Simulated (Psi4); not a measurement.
**doublet SiH3Br+: levels of theory compared**

Aim: a comparison of 3 runs (UB3LYP/6-31G*, U-wB97X-V/def2-TZVP, UDSD-PBEP86/def2-TZVP) of doublet SiH3Br+. 

The results are computed with Psi4 1.11.

### Step 1. Starting point

SiH3Br+ has 5 atoms, charge +1, and is taken as a doublet. As SMILES of the parent species, `[SiH3]Br`. Geometry: relaxed at PBE0-D4/def2-TZVP. That shape belongs to the parent species and isn't relaxed for this state.

Bond lengths: Si1–Br2 2.219 Å, Si1–H3 1.481 Å, Si1–H4 1.481 Å, Si1–H5 1.481 Å. Angles: Br2–Si1–H3 108.4°, Br2–Si1–H4 108.4°, Br2–Si1–H5 108.4°, H3–Si1–H4 110.5°, H3–Si1–H5 110.5°, H4–Si1–H5 110.5°.

### Step 2. Energy and forces at UB3LYP/6-31G(d) (spherical functions) (run 1)

Contents of brh3si.xyz:

```xyz
5
BrH3Si
Si    -0.147420     0.056100    -0.043220
Br     1.853020    -0.705130     0.543250
H     -1.064550    -0.105170     1.107850
H     -0.625550    -0.731350    -1.202270
H     -0.015510     1.485560    -0.405610
```

Contents of run_ase.py:

```python
import numpy as np
from ase.calculators.psi4 import Psi4
from ase.io import read

atoms = read('brh3si.xyz')
calc = Psi4(atoms=atoms, method='b3lyp', basis='6-31G*', memory='2200MB', num_threads=1, charge=1, multiplicity=2, label='brh3si', reference='uks')
calc.psi4.set_options({'puream': True, 'e_convergence': 1e-09, 'd_convergence': 1e-08, 'scf_type': 'pk', 'dft_radial_points': 99, 'dft_spherical_points': 590, 'maxiter': 100})
atoms.calc = calc

forces = atoms.get_forces()
print(f'energy: {atoms.get_potential_energy():.6f} eV')
print('forces / eV A^-1')
print(np.round(forces, 5))
```

Run with:

```console
python run_ase.py
```

brh3si.dat:

```text
[...]
  Running in c1 symmetry.
[...]
  Nuclear repulsion =  150.830234135502508
[...]
  Multiplicity = 2
[...]
  Nalpha       = 26
  Nbeta        = 25
[...]
    Number of basis functions: 56
[...]
   @UKS iter   1: -2864.59385048504646   -1.09741e+00   2.44009e-02 ADIIS/DIIS
[...]
   @UKS iter  22: -2864.80678914913051   -8.36735e-11   4.55581e-09 DIIS
[...]
   @S^2 Observed:                7.538073136E-01
[...]
  @UKS Final Energy: -2864.80678914913051
   => Energetics <=
    Nuclear Repulsion Energy =            150.8302341355025078
    One-Electron Energy =               -4270.4792142747410253
    Two-Electron Energy =                1345.7972911239919540
    DFT Exchange-Correlation Energy =     -90.9551001338846561
    Empirical Dispersion Energy =           0.0000000000000000
    VV10 Nonlocal Energy =                  0.0000000000000000
    Total Energy =                      -2864.8067891491305090
[...]
 Multipole Moments:
 ------------------------------------------------------------------------------------
     Multipole            Electronic (a.u.)      Nuclear  (a.u.)        Total (a.u.)
 ------------------------------------------------------------------------------------
 L = 1.  Multiply by 2.5417464519 to convert [e a0] to [Debye]
 Dipole X            :          8.9225419          -10.0739417           -1.1513998
 Dipole Y            :         -3.4448106            3.8334458            0.3886352
 Dipole Z            :          2.7535528           -2.9533757           -0.1998228
 Magnitude           :                                                    1.2315389
[...]
  -Total Gradient:
     Atom            X                  Y                   Z
    ------   -----------------  -----------------  -----------------
       1        0.024745296741    -0.016835583880     0.027895050091
       2       -0.016470038021     0.007498039819    -0.008252424433
       3       -0.000667698563     0.004274839351    -0.011383175728
       4       -0.002838410517     0.006045385566    -0.002867365050
       5       -0.004772451470    -0.000981838090    -0.005392967325
[...]
```

The script printed:

```text
energy: -77955.363425 eV
forces / eV A^-1
[[-1.27245  0.86572 -1.43442]
 [ 0.84692 -0.38556  0.42436]
 [ 0.03433 -0.21982  0.58535]
 [ 0.14596 -0.31087  0.14745]
 [ 0.24541  0.05049  0.27732]]
```

Run time: 14 s. Hardware: 1 thread of Intel Xeon 6975P-C (Granite Rapids), shared host; peak memory 0.61 GiB.

### Step 3. A single-point energy at U-wB97X-V/def2-TZVP (run 2)

Contents of calc.py:

```python
import psi4

psi4.set_memory('2200 MB')
psi4.set_num_threads(1)
psi4.core.set_output_file('output.dat', False)

geom = psi4.geometry("""
1 2
Si    -0.147420     0.056100    -0.043220
Br     1.853020    -0.705130     0.543250
H     -1.064550    -0.105170     1.107850
H     -0.625550    -0.731350    -1.202270
H     -0.015510     1.485560    -0.405610
symmetry c1
no_reorient
no_com
""")

psi4.set_options({
    'basis': 'def2-TZVP',
    'reference': 'uks',
    'puream': True,
    'e_convergence': 1e-09,
    'd_convergence': 1e-08,
    'scf_type': 'pk',
    'dft_radial_points': 99,
    'dft_spherical_points': 590,
    'maxiter': 100,
})

E, wfn = psi4.energy("wb97x-v", return_wfn=True)
print(f'total energy {E:.8f} hartree = {E * 27.211386:.5f} eV')
```

Run with:

```console
python calc.py
```

output.dat:

```text
[...]
  Running in c1 symmetry.
[...]
  Nuclear repulsion =  150.830234135502508
[...]
  Multiplicity = 2
[...]
  Nalpha       = 26
  Nbeta        = 25
[...]
    Number of basis functions: 103
[...]
   @UKS iter   1: -2864.56085661015777   -1.16392e+00   1.32418e-02 DIIS/ADIIS
[...]
   @UKS iter  50: -2864.80921169699741   -3.18323e-12   5.73489e-09 DIIS
[...]
   @S^2 Observed:                7.552620802E-01
[...]
    Orbital Energies [Eh]
    ---------------------
    Alpha Occupied:
       1A   -482.983578     2A    -66.393506     3A    -62.856478
       4A    -56.664770     5A    -56.659699     6A    -56.657503
       7A     -9.125834     8A     -6.959685     9A     -6.946686
      10A     -6.939591    11A     -5.645394    12A     -3.998733
      13A     -3.993205    14A     -3.992041    15A     -3.080209
      16A     -3.078301    17A     -3.072675    18A     -3.063497
      19A     -3.063028    20A     -1.226162    21A     -0.904119
      22A     -0.757866    23A     -0.740862    24A     -0.723956
      25A     -0.680628    26A     -0.658066
    Alpha Virtual:
[...]
  @UKS Final Energy: -2864.80921169699741
   => Energetics <=
    Nuclear Repulsion Energy =            150.8302341355025078
    One-Electron Energy =               -4270.8478477545468195
    Two-Electron Energy =                1342.5992439689632647
    DFT Exchange-Correlation Energy =     -87.6048865089613145
    Empirical Dispersion Energy =           0.0000000000000000
    VV10 Nonlocal Energy =                  0.2140444620445738
    Total Energy =                      -2864.8092116969974086
[...]
 Multipole Moments:
 ------------------------------------------------------------------------------------
     Multipole            Electronic (a.u.)      Nuclear  (a.u.)        Total (a.u.)
 ------------------------------------------------------------------------------------
 L = 1.  Multiply by 2.5417464519 to convert [e a0] to [Debye]
 Dipole X            :       -113.8903610          115.4362069            1.5458459
 Dipole Y            :         43.3063145          -43.9268917           -0.6205772
 Dipole Z            :        -33.3013638           33.8424249            0.5410611
 Magnitude           :                                                    1.7514288
[...]
```

The script printed:

```text
total energy -2864.80921170 hartree = -77955.42928 eV
```

It took 2.8 min on 1 thread of Intel Xeon 6975P-C (Granite Rapids), shared host; peak memory 1.2 GiB.

### Step 4. A single-point energy at UDSD-PBEP86/def2-TZVP (density fitting for correlation) (run 3)

Contents of run.py:

```python
import psi4

psi4.set_memory('2200 MB')
psi4.set_num_threads(1)
psi4.set_output_file('psi4.out', False)

m = psi4.geometry("""
1 2
Si    -0.147420     0.056100    -0.043220
Br     1.853020    -0.705130     0.543250
H     -1.064550    -0.105170     1.107850
H     -0.625550    -0.731350    -1.202270
H     -0.015510     1.485560    -0.405610
symmetry c1
""")

options = {'basis': 'def2-TZVP', 'reference': 'uks', 'puream': True, 'e_convergence': 1e-09, 'd_convergence': 1e-08, 'scf_type': 'pk', 'dft_radial_points': 99, 'dft_spherical_points': 590, 'num_frozen_docc': 14, 'maxiter': 100}
psi4.set_options(options)

energy_value = psi4.energy('DSD-PBEP86')
print(f'total energy {energy_value:.8f} hartree = {energy_value * 27.211386:.5f} eV')
```

Run with:

```console
python run.py
```

psi4.out:

```text
[...]
  Running in c1 symmetry.
[...]
  Nuclear repulsion =  150.830234135502508
[...]
  Multiplicity = 2
[...]
  Nalpha       = 26
  Nbeta        = 25
[...]
    Number of basis functions: 103
[...]
   @UKS iter   1: -2863.53661140752774   -1.32744e+00   1.20499e-02 ADIIS/DIIS
[...]
   @UKS iter  17: -2863.76435865197527   -2.27374e-12   4.40394e-09 DIIS
[...]
   @S^2 Observed:                7.587132041E-01
[...]
    Orbital Energies [Eh]
    ---------------------
    Alpha Occupied:
       1A   -487.864132     2A    -68.096797     3A    -64.576753
       4A    -58.089422     5A    -58.082921     6A    -58.081743
       7A     -9.789215     8A     -7.483218     9A     -7.465415
      10A     -7.460433    11A     -6.087689    12A     -4.279916
      13A     -4.276523    14A     -4.276081    15A     -3.347421
      16A     -3.344815    17A     -3.339736    18A     -3.328599
      19A     -3.328377    20A     -1.282387    21A     -0.900258
      22A     -0.768478    23A     -0.734553    24A     -0.718242
      25A     -0.665023    26A     -0.645240
    Alpha Virtual:
[...]
  @UKS Final Energy: -2863.76435865197527
   => Energetics <=
    Nuclear Repulsion Energy =            150.8302341355025078
    One-Electron Energy =               -4271.0561060667641868
    Two-Electron Energy =                1288.4836293506584752
    DFT Exchange-Correlation Energy =     -32.0221160713727500
    Empirical Dispersion Energy =           0.0000000000000000
    VV10 Nonlocal Energy =                  0.0000000000000000
    Total Energy =                      -2863.7643586519752716
[...]
 Multipole Moments:
 ------------------------------------------------------------------------------------
     Multipole            Electronic (a.u.)      Nuclear  (a.u.)        Total (a.u.)
 ------------------------------------------------------------------------------------
 L = 1.  Multiply by 2.5417464519 to convert [e a0] to [Debye]
 Dipole X            :          9.4001722          -10.0739417           -0.6737695
 Dipole Y            :         -3.5864984            3.8334458            0.2469474
 Dipole Z            :          2.8097250           -2.9533757           -0.1436507
 Magnitude           :                                                    0.7318360
[...]
```

The script printed:

```text
total energy -2863.95360335 hartree = -77932.14699 eV
```

Wall time 15 s (1 thread of Intel Xeon 6975P-C (Granite Rapids), shared host); peak memory 1.1 GiB.

### Step 5. All runs side by side

| run | level | task | frozen core orbitals | energy (Eh) | HOMO energy (eV) | LUMO energy (eV) | ⟨S²⟩ | wall time |
| --- | --- | --- | --- | --- | --- | --- | --- | --- |
| 1 | UB3LYP/6-31G* (spherical functions) | gradient | 0 | -2864.806789 | -15.01 | -13.51 | 0.754 | 14 s |
| 2 | U-wB97X-V/def2-TZVP | energy | 0 | -2864.809212 | -17.68 | -11.22 | 0.755 | 2.8 min |
| 3 | UDSD-PBEP86/def2-TZVP (density fitting for correlation) | energy | 14 | -2863.953603 | -17.30 | -10.74 | 0.759 | 15 s |

### Step 6. What came out

| quantity | value |
| --- | --- |
| run 3: total energy | -2863.95360 Eh |
| run 3: HOMO energy (SCF part's orbitals) (highest over α and β) | -17.30 eV |
| run 3: LUMO energy (SCF part's orbitals) (lowest over α and β) | -10.74 eV |
| run 3: ⟨S²⟩ | 0.759 |

**Reading.** Totals of different functionals can't be ranked against each other. All runs together took 3.3 min, the longest 2.8 min.
